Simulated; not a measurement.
**CO on a two-dimensional sheet of AlN of the honeycomb type: a probe moved over the surface at fixed height**

A grid of calculations on CO on a two-dimensional sheet of AlN of the honeycomb type (8 atoms of substrate and one adsorbate in a 2 × 2 cell), to see where the energy is lowest and how it rises around there.

Method: DFT PBE+D3(BJ), scalar-relativistic, plane waves, PAW.

5 further runs of the same task are left out: 1 that didn't finish, 4 set aside as unsound or not needed.

## (1) Starting point

The structure is hexagonal, space group P-6m2 (No. 187). The conventional cell has a = 3.121 Å, b = 3.121 Å, c = 28.000 Å, α = 90.00°, β = 90.00°, γ = 120.00°. Al (site symmetry -6m2) is surrounded by 3 N at 1.80 Å. Around N (site symmetry -6m2) lie 3 Al at 1.80 Å.

Coordinates:

```
CELL_PARAMETERS angstrom
3.12109 0.00000 0.00000
-1.56054 2.70294 0.00000
0.00000 0.00000 28.00000
ATOMIC_POSITIONS crystal
Al 0.33333 0.66667 0.50000
N 0.66667 0.33333 0.50000
```

This sheet was relaxed beforehand with the same method; its gap on the mesh is 2.92 eV.

## (2) Plan of the scan

Atoms count from 1 in the order of the input.

CO (O end down) is moved over the surface cell at a fixed height above a rigid substrate; the origin of the map has the adsorbate above Al1; the height is held at 3.40 Å.

First coordinate, position of O9 along the first surface vector, from above Al1: 6 values from 0.000 to 0.833, periodic. Second coordinate, position of O9 along the second surface vector, from above Al1: 6 values from 0.000 to 0.833, periodic.

Nothing else is relaxed. Points are written as (first, second).

The two vectors of the plane (Å): (3.121, 0.000, 0.000); (-1.560, 2.703, 0.000).

Of the runs on the grid, 8 are shown in the steps below; the others differ only in the two coordinates.

## (3) The run at (0/6, 0/6) of the map's two axes

A dipole layer in the vacuum cancels the field that periodic copies would set up if the slab's two faces differ.

Input file input.yaml:

```yaml
crystal:
  lattice:
    - [6.242170092, 0.0, 0.0]
    - [-3.121085046, 5.4058778744, 0.0]
    - [0.0, 0.0, 18.55]
  atoms:
    - { symbol: Al, position: [0.1666666667, 0.3333333333, 0.2156334232] }
    - { symbol: Al, position: [0.1666666667, 0.8333333333, 0.2156334232] }
    - { symbol: Al, position: [0.6666666667, 0.3333333333, 0.2156334232] }
    - { symbol: Al, position: [0.6666666667, 0.8333333333, 0.2156334232] }
    - { symbol: "N", position: [0.3333333333, 0.1666666667, 0.2156334232] }
    - { symbol: "N", position: [0.3333333333, 0.6666666667, 0.2156334232] }
    - { symbol: "N", position: [0.8333333333, 0.1666666667, 0.2156334232] }
    - { symbol: "N", position: [0.8333333333, 0.6666666667, 0.2156334232] }
    - { symbol: O, position: [0.1666666667, 0.3333333333, 0.3989218329] }
    - { symbol: C, position: [0.1666666667, 0.3333333333, 0.460916442] }
basis:
  ecutwfc: 420
kpoints:
  mp_grid: { grid: [6, 6, 1] }
hamiltonian:
  xc: pbe
  pseudopotentials: { kind: paw, paw: { folder: soft_1 } }
  dispersion: d3bj
scf:
  occupations: { method: gaussian, width: 0.05 }
output:
  forces: true
  eigenvalues: true
efield:
  axis: 3
  dipole_correction: true
  ramp_width: 0.04
```

On the command line:

```
dft run input.yaml --threads 1 --pin off --max-ram 3072MiB --backend cpu --events-out ev --progress --plain --runs-dir out
```

The program printed, shortened:

```text
Warning: RAYON_NUM_THREADS=1 ignored (pool sized by the plan → 1); use --threads N
[...]
Pseudopotentials: kind: paw
Pseudopotential: Al, paw, valence charge 3, recommended cutoff 420 eV (normal), <dir>
Pseudopotential: N, paw, valence charge 5, recommended cutoff 420 eV (normal), <dir>
Pseudopotential: O, paw, valence charge 6, recommended cutoff 420 eV (normal), <dir>
Pseudopotential: C, paw, valence charge 4, recommended cutoff 420 eV (normal), <dir>
Functional definition: PBE
[...]
Crystal: 10 atoms, lattice volume = 625.959 Å³
Basis set: ecut = 420 eV, 12301 PW (Γ), exchange–correlation on 90×90×250 points (8 copies of the dense FFT grid, shifted against one another)
[...]
E sigma→0 (E₀):  -4510.399426 eV
Fermi energy:    -1.884561 eV
Dipole field:    D = -0.005761 V/Å  (p = -0.019929 e·Å, saw-weighted, corrected)
Work function:   Φ+ = 3.9719 eV   Φ− = 3.8651 eV
Levels:          The Fermi level and band energies are counted from a zero that moves with the ramp; work functions are not
[...]
--- Forces (eV/Å), atoms counted from 1 ---
  atom   1  Al     0.00000000    -0.00000000     0.05010745
  atom   2  Al     0.01515014     0.00874693    -0.01198437
  atom   3  Al     0.00000000    -0.01749387    -0.01198437
  atom   4  Al    -0.01515014     0.00874693    -0.01198437
  atom   5  N      0.00667761    -0.00385532    -0.00093504
  atom   6  N      0.00000000     0.00771063    -0.00093504
  atom   7  N     -0.00667761    -0.00385532    -0.00093504
  atom   8  N      0.00000000     0.00000000     0.02129132
[...]
--- Band table (eV; the first three rows and the last of 7) ---
[...]
```

It took 29 s on 1 thread of Arm Neoverse N1, shared host; peak memory 0.61 GiB.

This gives gap on the mesh 2.92 eV; ionisation potential 5.43 eV (top face), 5.32 eV (bottom face); electron affinity 2.51 eV (top face), 2.41 eV (bottom face); dipole along +c -0.020 e·Å per cell.

## (4) The run at (0/6, 2/6) of the map's two axes

input.yaml: that of step 3 with these lines changed.

```diff
@@ -14,4 +14,4 @@
     - { symbol: "N", position: [0.8333333333, 0.6666666667, 0.2156334232] }
-    - { symbol: O, position: [0.1666666667, 0.3333333333, 0.3989218329] }
-    - { symbol: C, position: [0.1666666667, 0.3333333333, 0.460916442] }
+    - { symbol: O, position: [0.1666666667, 0.5, 0.3989218329] }
+    - { symbol: C, position: [0.1666666667, 0.5, 0.460916442] }
 basis:
```

On the command line:

```
dft run input.yaml --threads 1 --pin off --max-ram 3072MiB --backend cpu --events-out ev --progress --plain --runs-dir out
```

The program printed:

```text
[... 41 lines left out ...]
SCF 1 converged in 10 iterations: F = -4510.390424 eV  dr2 = 5.31e-8
SCF converged after 10 iterations
Free energy (F): -4510.390424 eV
Harris-Foulkes:  -4510.390424 eV  (|F-HF|=2.25e-8)
Internal energy: -4510.390424 eV  (E = F + TS)
E sigma→0 (E₀):  -4510.390424 eV
Fermi energy:    -1.882391 eV
Dipole field:    D = -0.006784 V/Å  (p = -0.023468 e·Å, saw-weighted, corrected)
Work function:   Φ+ = 3.9805 eV   Φ− = 3.8547 eV
Levels:          The Fermi level and band energies are counted from a zero that moves with the ramp; work functions are not
--- Per-component energies (eV) ---
  E_band       = -390.657799
  E_kinetic    = 855.834544
  E_local      = -9665.006484  (includes V_loc(G=0)·N_el)
  E_nonlocal   = 259.602694
  E_hartree    = 4433.414778
  E_xc         = -503.059668
  E_vxc        = -560.646025  (∫ρ·V_xc dr)
  E_paw        = -2653.711660  (= ΣΔE_a)
  E_vpaw       = -146.889885  (= ΣTr[D̂ρ^β])
  E_aug_tail   = 0.004249  (compensation charges beyond the density's cutoff)
  E_efield     = 0.000080  (sawtooth field / dipole correction)
  E_vefield    = -0.386187  (∫n·V_field dr)
  E_ewald      = 2763.360569
  E_disp       = -0.829524  (pairwise vdW)
  E_smearing   = -0.000000  (= −TS)
  E_closure    = 0.000000  (closes the sum)
  Σ components = -4510.390424   (vs F -4510.390424, Δ=0.00e0)
--- Forces (eV/Å), atoms counted from 1 ---
  atom   1  Al    -0.01029315     0.03052204     0.02343483
  atom   2  Al     0.02876640    -0.01855784    -0.00506805
  atom   3  Al     0.00901948    -0.00284935    -0.00418511
  atom   4  Al    -0.03035652    -0.00839673    -0.01773893
  atom   5  N     -0.00168017     0.00043069     0.01868939
  atom   6  N      0.01043216     0.01698437    -0.03543885
  atom   7  N     -0.00043481    -0.00358209     0.00863466
  atom   8  N      0.00043808     0.00074968     0.01906430
  atom   9  O     -0.00763468    -0.02041636     1.54262910
  atom  10  C      0.00174295     0.00511609    -1.54938993
  max |Σ_I F_I| component: 6.31e-4 eV/Å
--- Band table (eV; the first three rows and the last of 20) ---
  k-point 0: bands = ["-27.1605", "-17.0335", "-15.6541", "-15.6497", "-15.6328", "-12.2883", "-9.7953", "-9.7891", "-8.1857", "-8.1767", "-8.1735", "-7.2084", "-5.5970", "-4.7949", "-4.7888", "-4.7875", "-4.0573", "-4.0571", "-3.6541", "-3.6488", "-3.6261", "-0.4045", "-0.2949", "-0.2815", "1.3442", "1.7880", "1.9575", "1.9824", "2.0281", "2.6280", "2.8032"]
  k-point 1: bands = ["-27.1604", "-16.9589", "-15.7659", "-15.6567", "-15.6460", "-12.2881", "-9.7962", "-9.7898", "-8.0489", "-8.0432", "-7.9342", "-7.2048", "-5.5030", "-5.0424", "-5.0384", "-4.7468", "-4.4394", "-4.1128", "-3.8395", "-3.6651", "-3.6484", "-0.3246", "-0.2918", "-0.1475", "1.4795", "1.9385", "2.0970", "2.1036", "2.1994", "2.6156", "2.8045"]
  k-point 2: bands = ["-27.1604", "-16.7452", "-16.0651", "-15.6691", "-15.6589", "-12.2876", "-9.7985", "-9.7912", "-7.7138", "-7.7069", "-7.2769", "-7.1919", "-5.5922", "-5.5870", "-5.3205", "-5.2289", "-4.6243", "-4.2953", "-4.2594", "-3.6942", "-3.6778", "-0.3855", "-0.3030", "0.4387", "1.7983", "2.0057", "2.3591", "2.3624", "2.3831", "2.5048", "3.2558"]
  k-point 19: bands = ["-27.1604", "-16.4338", "-16.4177", "-15.6787", "-15.6616", "-12.2875", "-9.8005", "-9.7907", "-7.4778", "-7.4646", "-7.1927", "-6.3449", "-6.3358", "-5.9338", "-5.9220", "-4.8214", "-4.7848", "-4.4562", "-4.4392", "-3.7110", "-3.6921", "-0.4149", "-0.3047", "1.1069", "1.2481", "2.1903", "2.3002", "2.5191", "2.6348", "3.0161", "3.0774"]
```

Wall time 84 s (1 thread of Arm Neoverse N1, shared host); peak memory 0.75 GiB.

This gives gap on the mesh 2.94 eV; ionisation potential 5.45 eV (top face), 5.32 eV (bottom face); electron affinity 2.51 eV (top face), 2.39 eV (bottom face); dipole along +c -0.023 e·Å per cell.

## (5) Variant: xc pbesol

input.yaml: that of step 4 with these lines changed.

```diff
@@ -21,3 +21,3 @@
 hamiltonian:
-  xc: pbe
+  xc: pbesol
   pseudopotentials: { kind: paw, paw: { folder: soft_1 } }
```

On the command line:

```
dft run input.yaml --threads 1 --pin off --max-ram 3072MiB --backend cpu --events-out ev --progress --plain --runs-dir out
```

The program printed:

```text
Warning: <dir> the record states the generating functional pbe (its physics header spells it `PBE`), which answers neither for hamiltonian.xc's functional nor for the pbesol family's — results may be inconsistent (PPs are generated against a specific XC)
Warning: <dir> the record states the generating functional pbe (its physics header spells it `PBE`), which answers neither for hamiltonian.xc's functional nor for the pbesol family's — results may be inconsistent (PPs are generated against a specific XC)
Warning: <dir> the record states the generating functional pbe (its physics header spells it `PBE`), which answers neither for hamiltonian.xc's functional nor for the pbesol family's — results may be inconsistent (PPs are generated against a specific XC)
Warning: <dir> the record states the generating functional pbe (its physics header spells it `PBE`), which answers neither for hamiltonian.xc's functional nor for the pbesol family's — results may be inconsistent (PPs are generated against a specific XC)
Warning: RAYON_NUM_THREADS=1 ignored (pool sized by the plan → 1); use --threads N
Engine: dft, aarch64-unknown-linux-gnu
[... 5 set-up lines as earlier in the session ...]
Functional definition: PBEsol
  exchange = pbesol_x
  correlation = pbesol_c
Crystal: 10 atoms, lattice volume = 625.959 Å³
Basis set: ecut = 420 eV, 12301 PW (Γ), exchange–correlation on 90×90×250 points (8 copies of the dense FFT grid, shifted against one another)
Bands: 31, of which v1, the nominal top of the filled ones, is band 21 counted from 1 (20 counted from 0)
Symmetry: 1 space group operations
Space group: P1 (ITA 1), of the structure as read, at distance tolerance 8.6e-5 Å
k-points: 20 of 36 (time reversal used)
Non-local potential: Al, projectors of the file, l = 0: 2, l = 1: 2, l = 2: 1
Non-local potential: N, projectors of the file, l = 0: 2, l = 1: 2, l = 2: 1
Non-local potential: O, projectors of the file, l = 0: 2, l = 1: 2, l = 2: 1
Non-local potential: C, projectors of the file, l = 0: 2, l = 1: 2, l = 2: 1
PAW form: soft (Blöchl's): semilocal exchange-correlation on the pseudo side does not see the compensation charge
PAW frozen core: Al, regenerated for the run's functional, and the local potential with it (the file was generated under x = pbe(κ = 0.804, μ = 0.2195149727645171), c = pbe(β = 0.06672455060314922))
PAW frozen core: N, regenerated for the run's functional, and the local potential with it (the file was generated under x = pbe(κ = 0.804, μ = 0.2195149727645171), c = pbe(β = 0.06672455060314922))
PAW frozen core: O, regenerated for the run's functional, and the local potential with it (the file was generated under x = pbe(κ = 0.804, μ = 0.2195149727645171), c = pbe(β = 0.06672455060314922))
PAW frozen core: C, regenerated for the run's functional, and the local potential with it (the file was generated under x = pbe(κ = 0.804, μ = 0.2195149727645171), c = pbe(β = 0.06672455060314922))
PAW one-centre angular grid: Al, 110 points (default); XC on 64 Gauss nodes
PAW one-centre angular grid: N, 110 points (default); XC on 64 Gauss nodes
PAW one-centre angular grid: O, 110 points (default); XC on 64 Gauss nodes
PAW one-centre angular grid: C, 110 points (default); XC on 64 Gauss nodes
Initial wavefunctions: pseudopotential atomic-orbital guess
Functional: x = pbesol(κ = 0.804, μ = 0.12345679012345678), c = pbesol(β = 0.046)
SCF iter   1: F=—  HF=-4440.641661 eV  |F-HF|=—  |Δ(HF+E_count)|=         —  Δρ=7.74e-2  dr2=5.04e1  ethr=3.10e-3  p=-0.000 e·Å  D=-1.21e-6 V/Å  ΔV_dip=0.00 eV  dr2_dipole=3.40e-3  V_vac-E_F(+/−)=8.17/8.17 eV  ⟨swp⟩=9.4  Hψ=3621  notcnv=0
efield: sawtooth ramp at fractional position 0.8183 (placed from the atoms, in the widest stretch of the axis that holds none; the zero of the levels goes with the place), width 0.0400; the density the first Hamiltonian is built on has a dipole p = -0.000 e·Å; the dipole correction subtracts the counter field D = -1.21e-6 V/Å, which shifts the + side's vacuum level by +0.00 eV against the − side's; the planar-averaged density in the ramp window peaks in size at 1.6e-6 e/Å³
preconditioner: auto → Resta (q_TF=auto, 1.739 Å⁻¹)  ε∞=1.5  [insulator: Δε(μ)=4.746 eV  Ē_g=12.858 eV  σ=0.050 eV  W_gap=1.00  n_scr=52 (ndim 8)  ℏωp=9.4 eV  f_vac=0.627  D(μ)=0.00/eV (n_scr^D=0)  ε∞_Penn≈1.5  vacuum switching on, ρ_ref=1.2e-2 e/Å³]
SCF iter   2: F=—  HF=-4427.229928 eV  |F-HF|=—  |Δ(HF+E_count)|=    1.34e1  Δρ=4.31e-2  dr2=7.40e0  ethr=3.10e-3  p=0.055 e·Å  D=1.59e-2 V/Å  ΔV_dip=-0.29 eV  dr2_dipole=1.33e-2  V_vac-E_F(+/−)=3.96/4.25 eV  ⟨swp⟩=4.4  Hψ=1937  notcnv=0  defer=72
SCF iter   3: F=—  HF=-4425.360831 eV  |F-HF|=—  |Δ(HF+E_count)|=    1.87e0  Δρ=1.35e-2  dr2=9.27e-1  ethr=3.10e-3  p=-0.040 e·Å  D=-1.15e-2 V/Å  ΔV_dip=0.21 eV  dr2_dipole=1.78e-3  V_vac-E_F(+/−)=5.04/4.83 eV  ⟨swp⟩=3.5  Hψ=1457  notcnv=0  defer=46
SCF iter   4: F=—  HF=-4425.372583 eV  |F-HF|=—  |Δ(HF+E_count)|=   1.18e-2  Δρ=1.54e-2  dr2=1.49e0  ethr=2.21e-3  p=0.063 e·Å  D=1.82e-2 V/Å  ΔV_dip=-0.34 eV  dr2_dipole=2.39e-2  V_vac-E_F(+/−)=3.79/4.13 eV  ⟨swp⟩=3.7  Hψ=1419  notcnv=0  defer=76
SCF iter   5: F=—  HF=-4425.088833 eV  |F-HF|=—  |Δ(HF+E_count)|=   2.84e-1  Δρ=1.24e-3  dr2=8.57e-3  ethr=2.21e-3  p=-0.028 e·Å  D=-8.17e-3 V/Å  ΔV_dip=0.15 eV  dr2_dipole=1.83e-6  V_vac-E_F(+/−)=4.04/3.89 eV  ⟨swp⟩=2.6  Hψ=1345  notcnv=0  defer=76
SCF iter   6: F=—  HF=-4425.086822 eV  |F-HF|=—  |Δ(HF+E_count)|=   2.01e-3  Δρ=3.65e-4  dr2=8.29e-4  ethr=2.04e-5  p=-0.026 e·Å  D=-7.53e-3 V/Å  ΔV_dip=0.14 eV  dr2_dipole=1.94e-7  V_vac-E_F(+/−)=4.10/3.96 eV  ⟨swp⟩=2.7  Hψ=1147  notcnv=0  defer=74
SCF iter   7: F=—  HF=-4425.087375 eV  |F-HF|=—  |Δ(HF+E_count)|=   5.53e-4  Δρ=9.60e-5  dr2=3.92e-5  ethr=1.97e-6  p=-0.025 e·Å  D=-7.16e-3 V/Å  ΔV_dip=0.13 eV  dr2_dipole=7.18e-7  V_vac-E_F(+/−)=4.06/3.93 eV  ⟨swp⟩=2.0  Hψ=839  notcnv=0  defer=74
SCF iter   8: F=—  HF=-4425.087181 eV  |F-HF|=—  |Δ(HF+E_count)|=   1.94e-4  Δρ=4.99e-5  dr2=1.74e-5  ethr=9.32e-8  p=-0.026 e·Å  D=-7.39e-3 V/Å  ΔV_dip=0.14 eV  dr2_dipole=9.76e-10  V_vac-E_F(+/−)=4.06/3.93 eV  ⟨swp⟩=2.0  Hψ=967  notcnv=0  defer=74
SCF iter   9: F=—  HF=-4425.087178 eV  |F-HF|=—  |Δ(HF+E_count)|=   2.46e-6  Δρ=9.25e-6  dr2=4.15e-7  ethr=4.13e-8  p=-0.026 e·Å  D=-7.39e-3 V/Å  ΔV_dip=0.14 eV  dr2_dipole=6.46e-9  V_vac-E_F(+/−)=4.06/3.93 eV  ⟨swp⟩=2.0  Hψ=872  notcnv=0  defer=74
SCF iter  10: F=-4425.087178 eV  HF=-4425.087178 eV  |F-HF|=6.07e-9  |Δ(HF+E_count)|=   4.10e-7  Δρ=2.56e-6  dr2=5.17e-8  ethr=2.38e-10  p=-0.026 e·Å  D=-7.42e-3 V/Å  ΔV_dip=0.14 eV  dr2_dipole=4.57e-9  V_vac-E_F(+/−)=4.06/3.93 eV  ⟨swp⟩=18.5  Hψ=4474  notcnv=0
SCF 1 converged in 10 iterations: F = -4425.087178 eV  dr2 = 5.17e-8
SCF converged after 10 iterations
Free energy (F): -4425.087178 eV
Harris-Foulkes:  -4425.087178 eV  (|F-HF|=6.07e-9)
Internal energy: -4425.087178 eV  (E = F + TS)
E sigma→0 (E₀):  -4425.087178 eV
Fermi energy:    -1.958126 eV
Dipole field:    D = -0.007470 V/Å  (p = -0.025839 e·Å, saw-weighted, corrected)
Work function:   Φ+ = 4.0648 eV   Φ− = 3.9262 eV
Levels:          The Fermi level and band energies are counted from a zero that moves with the ramp; work functions are not
--- Per-component energies (eV) ---
  E_band       = -393.279031
  E_kinetic    = 852.969821
  E_local      = -9660.205527  (includes V_loc(G=0)·N_el)
  E_nonlocal   = 261.152559
  E_hartree    = 4428.440045
  E_xc         = -496.344643
  E_vxc        = -556.601287  (∫ρ·V_xc dr)
  E_paw        = -2574.105407  (= ΣΔE_a)
  E_vpaw       = -147.049508  (= ΣTr[D̂ρ^β])
  E_aug_tail   = 0.004145  (compensation charges beyond the density's cutoff)
  E_efield     = 0.000097  (sawtooth field / dipole correction)
  E_vefield    = -0.425199  (∫n·V_field dr)
  E_ewald      = 2763.360569
  E_disp       = -0.604177  (pairwise vdW)
  E_core_change = 0.245340  (= ΣΔE_core)
  E_smearing   = -0.000000  (= −TS)
  E_closure    = -0.000000  (closes the sum)
  Σ components = -4425.087178   (vs F -4425.087178, Δ=0.00e0)
--- Forces (eV/Å), atoms counted from 1 ---
  atom   1  Al    -0.00993094     0.02829298     0.02914418
  atom   2  Al     0.02530558    -0.01642769    -0.00245407
  atom   3  Al     0.00764669    -0.00254672    -0.00198180
  atom   4  Al    -0.02655491    -0.00730993    -0.01438038
  atom   5  N     -0.00077394    -0.00002454     0.01620449
  atom   6  N      0.01043418     0.01728690    -0.03501533
  atom   7  N     -0.00131369    -0.00454171     0.00630280
  atom   8  N     -0.00016245     0.00091713     0.01673795
  atom   9  O     -0.00630246    -0.02066812     1.81088902
  atom  10  C      0.00165090     0.00502277    -1.82492981
  max |Σ_I F_I| component: 5.17e-4 eV/Å
--- Band table (eV; the first three rows and the last of 20) ---
  k-point 0: bands = ["-27.0840", "-17.0855", "-15.6802", "-15.6763", "-15.6609", "-12.2320", "-9.8112", "-9.8049", "-8.3188", "-8.3104", "-8.3072", "-7.1361", "-5.7169", "-4.8960", "-4.8905", "-4.8894", "-4.1510", "-4.1508", "-3.7564", "-3.7517", "-3.7308", "-0.4668", "-0.2805", "-0.2662", "1.4385", "1.8178", "1.8186", "1.8393", "1.8863", "2.6414", "2.6569"]
  k-point 1: bands = ["-27.0840", "-17.0099", "-15.7956", "-15.6835", "-15.6738", "-12.2317", "-9.8120", "-9.8056", "-8.1807", "-8.1755", "-8.0644", "-7.1325", "-5.6226", "-5.1476", "-5.1440", "-4.8480", "-4.5369", "-4.2072", "-3.9454", "-3.7682", "-3.7528", "-0.3082", "-0.2762", "-0.2028", "1.5671", "1.9595", "1.9638", "1.9730", "2.0699", "2.4975", "2.8293"]
  k-point 2: bands = ["-27.0840", "-16.7932", "-16.1014", "-15.6964", "-15.6872", "-12.2312", "-9.8141", "-9.8069", "-7.8418", "-7.8355", "-7.3945", "-7.1243", "-5.7051", "-5.7003", "-5.4255", "-5.3472", "-4.7243", "-4.4068", "-4.3556", "-3.7981", "-3.7830", "-0.3644", "-0.2868", "0.3929", "1.8323", "1.9717", "2.2445", "2.2540", "2.3725", "2.4449", "3.2683"]
  k-point 19: bands = ["-27.0840", "-16.4760", "-16.4614", "-15.7060", "-15.6905", "-12.2311", "-9.8160", "-9.8065", "-7.6025", "-7.5889", "-7.1217", "-6.4577", "-6.4498", "-6.0510", "-6.0404", "-4.9361", "-4.9017", "-4.5537", "-4.5381", "-3.8150", "-3.7978", "-0.3921", "-0.2881", "1.0701", "1.1944", "2.2144", "2.2953", "2.4012", "2.5299", "3.0645", "3.1004"]
```

It took 81 s on 1 thread of Arm Neoverse N1, shared host; peak memory 0.76 GiB.

| run | ending | energy change | gap (eV) | force (eV/Å) | cycles | time |
| --- | --- | --- | --- | --- | --- | --- |
| step 4 | converged | - | 2.94 | 1.55 | 10 | 84 s |
| variant | converged | not comparable | 2.98 | 1.82 | 10 | 81 s |

A change of functional puts the total energy on another scale; the gap on the mesh goes from 2.94 to 2.98 eV and the largest force goes from 1.55 to 1.82 eV/Å.

[end of part 1 of 4]
